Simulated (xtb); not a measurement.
# GFN1-xTB run of C2H6OSi2 (SMILES C1=C[SiH2]O[SiH2]1)

What is the vertical singlet–triplet gap of C2H6OSi2 at GFN1-xTB? 

The results are computed with xtb 6.7.1.

6 further runs of the same task are left out: 6 set aside as unsound or not needed.

## (1) The system as given

C2H6OSi2: 11 atoms, total charge 0, spin state singlet. As SMILES, `C1=C[SiH2]O[SiH2]1`. Geometry: relaxed at GFN2-xTB. This is one conformer, not always the lowest.

Bond lengths: C1–C2 1.334 Å, C2–Si3 1.889 Å, Si3–O4 1.641 Å, C1–Si5 1.889 Å, O4–Si5 1.641 Å, C1–H6 1.082 Å, C2–H7 1.082 Å, Si3–H8 1.459 Å, Si3–H9 1.459 Å, Si5–H10 1.459 Å, Si5–H11 1.459 Å. Some angles: C1–C2–Si3 113.4°, C2–C1–Si5 113.4°, C2–Si3–O4 96.8°, Si3–O4–Si5 119.5°, C1–Si5–O4 96.8°, C1–C2–H7 122.0°, Si3–C2–H7 124.6°, C2–C1–H6 122.0°, Si5–C1–H6 124.6°, C2–Si3–H8 114.2°.

## (2) Energy and forces at GFN1-xTB

struc.tmol

```
$coord
      1.818294477115      1.664565256877     -0.364339196828  c
      1.388816420771      0.727279996323      1.936874791435  c
     -1.297089114682     -1.622084213595      2.033269721052  si
     -2.007002527920     -1.494830056363     -0.983281194427  o
     -0.383841170434      0.368572183347     -2.857624948398  si
      3.296532738103      3.032594690277     -0.718322694493  h
      2.497802197008      1.289360134832      3.560036148921  h
     -0.519561300705     -4.207985442533      2.591816071708  h
     -3.506575796856     -0.758479374641      3.438299991973  h
     -2.137639294915      2.225662737800     -3.896936522420  h
      0.850263372514     -1.224655912325     -4.739773271264  h
$end
```

Launch:

```
$ xtb struc.tmol --gfn 1 --json --grad -P 1 | tee xtb.out
```

Output:

```text
* xtb version 6.7.1
[...]
          :  # basis functions                  44          :
[...]
          :  # electrons                        28          :
[...]
          :  Hamiltonian                  GFN1-xTB          :
[...]
          :  net charge                          0          :
          :  unpaired electrons                  0          :
[...]
   *** convergence criteria satisfied after 10 iterations ***
[...]
         ::                     SUMMARY                     ::
         :::::::::::::::::::::::::::::::::::::::::::::::::::::
         :: total energy             -15.979458381548 Eh    ::
         :: gradient norm              0.052669074904 Eh/a0 ::
         :: HOMO-LUMO gap              3.685591076815 eV    ::
         ::.................................................::
         :: SCC energy               -16.147858994688 Eh    ::
         :: -> electrostatic           0.030917555972 Eh    ::
         :: repulsion energy           0.172784688252 Eh    ::
         :: dispersion energy         -0.004384075111 Eh    ::
         :: halogen bond corr.         0.000000000000 Eh    ::
         :: add. restraining           0.000000000000 Eh    ::
         :: total charge               0.000000000000 e     ::
         :::::::::::::::::::::::::::::::::::::::::::::::::::::
[...]
        14        2.0000           -0.4103923             -11.1673 (HOMO)
        15                         -0.2749493              -7.4818 (LUMO)
[...]
     #   Z sym  total        # sym  WBO       # sym  WBO       # sym  WBO
 ---------------------------------------------------------------------------
     1   6 c    3.949 --     2 c    1.787     5 si   1.017     6 h    0.965
                             3 si   0.111
     2   6 c    3.949 --     1 c    1.787     3 si   1.017     7 h    0.965
                             5 si   0.111
     3  14 si   4.366 --     4 o    1.220     2 c    1.017     9 h    0.932
                             8 h    0.932     5 si   0.118     1 c    0.111
     4   8 o    2.506 --     3 si   1.220     5 si   1.220
     5  14 si   4.365 --     4 o    1.220     1 c    1.017    11 h    0.932
                            10 h    0.932     3 si   0.118     2 c    0.111
     6   1 h    1.008 --     1 c    0.965
     7   1 h    1.008 --     2 c    0.965
     8   1 h    0.994 --     3 si   0.932
     9   1 h    0.994 --     3 si   0.932
[...]
          | TOTAL ENERGY              -15.979458381548 Eh   |
          | GRADIENT NORM               0.052669074904 Eh/α |
          | HOMO-LUMO GAP               3.685591076815 eV   |
           -------------------------------------------------
[...]
```

Standard error:

```text
normal termination of xtb
```

It took 0.033 s on 1 thread of Intel Xeon 6975P-C (Granite Rapids), shared host.

## (3) The triplet at the same level

in.coord

```
$coord angs
     0.9622000     0.8808500    -0.1928000  C
     0.7349300     0.3848600     1.0249500  C
    -0.6863900    -0.8583700     1.0759600  Si
    -1.0620600    -0.7910300    -0.5203300  O
    -0.2031200     0.1950400    -1.5121900  Si
     1.7444500     1.6047800    -0.3801200  H
     1.3217800     0.6823000     1.8838900  H
    -0.2749400    -2.2267700     1.3715300  H
    -1.8556000    -0.4013700     1.8194700  H
    -1.1311900     1.1777700    -2.0621700  H
     0.4499400    -0.6480600    -2.5081800  H
$end
```

Launch:

```
$ xtb in.coord --gfn 1 -u 2 --json --grad | tee in.out
```

Output:

```text
* xtb version 6.7.1
[...]
          :  # basis functions                  44          :
[...]
          :  # electrons                        28          :
[...]
          :  Hamiltonian                  GFN1-xTB          :
[...]
          :  net charge                          0          :
          :  unpaired electrons                  2          :
[...]
   *** convergence criteria satisfied after 11 iterations ***
[...]
         ::                     SUMMARY                     ::
         :::::::::::::::::::::::::::::::::::::::::::::::::::::
         :: total energy             -15.841148994473 Eh    ::
         :: gradient norm              0.121060347420 Eh/a0 ::
         :: HOMO-LUMO gap              2.196965015575 eV    ::
         ::.................................................::
         :: SCC energy               -16.009549607619 Eh    ::
         :: -> electrostatic           0.033541200983 Eh    ::
         :: repulsion energy           0.172784688257 Eh    ::
         :: dispersion energy         -0.004384075111 Eh    ::
         :: halogen bond corr.         0.000000000000 Eh    ::
         :: add. restraining           0.000000000000 Eh    ::
         :: total charge               0.000000000000 e     ::
         :::::::::::::::::::::::::::::::::::::::::::::::::::::
[...]
        15        1.0000           -0.2557846              -6.9603 (HOMO)
        16                         -0.1750476              -4.7633 (LUMO)
[...]
     #   Z sym  total        # sym  WBO       # sym  WBO       # sym  WBO
 ---------------------------------------------------------------------------
     1   6 C    3.735 --     2 C    1.564     5 Si   1.039     6 H    0.892
                             3 Si   0.139
     2   6 C    3.735 --     1 C    1.564     3 Si   1.039     7 H    0.892
                             5 Si   0.139
     3  14 Si   4.449 --     4 O    1.218     2 C    1.039     9 H    0.911
                             8 H    0.911     5 Si   0.161     1 C    0.139
     4   8 O    2.502 --     3 Si   1.218     5 Si   1.218
     5  14 Si   4.449 --     4 O    1.218     1 C    1.039    10 H    0.911
                            11 H    0.911     3 Si   0.161     2 C    0.139
     6   1 H    0.995 --     1 C    0.892
     7   1 H    0.995 --     2 C    0.892
     8   1 H    0.995 --     3 Si   0.911
     9   1 H    0.995 --     3 Si   0.911
[...]
          | TOTAL ENERGY              -15.841148994473 Eh   |
          | GRADIENT NORM               0.121060347420 Eh/α |
          | HOMO-LUMO GAP               2.196965015575 eV   |
           -------------------------------------------------
[...]
```

Standard error:

```text
normal termination of xtb
```

Run time: 0.038 s. Hardware: 1 thread of Intel Xeon 6975P-C (Granite Rapids), shared host.

## (4) Outcome

At GFN1-xTB:

| quantity | value |
| --- | --- |
| singlet: total energy | -15.97946 Eh |
| singlet: dipole moment | 1.50 D |
| singlet: HOMO energy | -11.17 eV |
| singlet: LUMO energy | -7.48 eV |
| singlet: HOMO–LUMO gap | 3.69 eV |
| singlet: dispersion energy | -11.51 kJ/mol |
| singlet: largest force on an atom | 1.586 eV/Å |
| triplet: total energy | -15.84115 Eh |
| triplet: dipole moment | 0.84 D |
| triplet: HOMO energy (partly filled) | -6.96 eV |
| triplet: LUMO energy | -4.76 eV |
| triplet: dispersion energy | -11.51 kJ/mol |
| triplet: largest force on an atom | 4.285 eV/Å |
| vertical energy of the triplet above the singlet | 3.764 eV |

In words: The method runs without spin polarisation, so open shells lack the exchange term that lowers high spin: such gaps come out too high and can have the wrong sign. The largest force (singlet) is 1.59 eV/Å: the shape isn't a stationary point for this species at this level. At this shape the triplet lies 3.76 eV (87 kcal/mol) above the singlet. Mulliken charges (singlet) run from -0.40 on O4 to +0.39 on Si5. Mulliken charges (triplet) run from -0.40 on O4 to +0.40 on Si5.
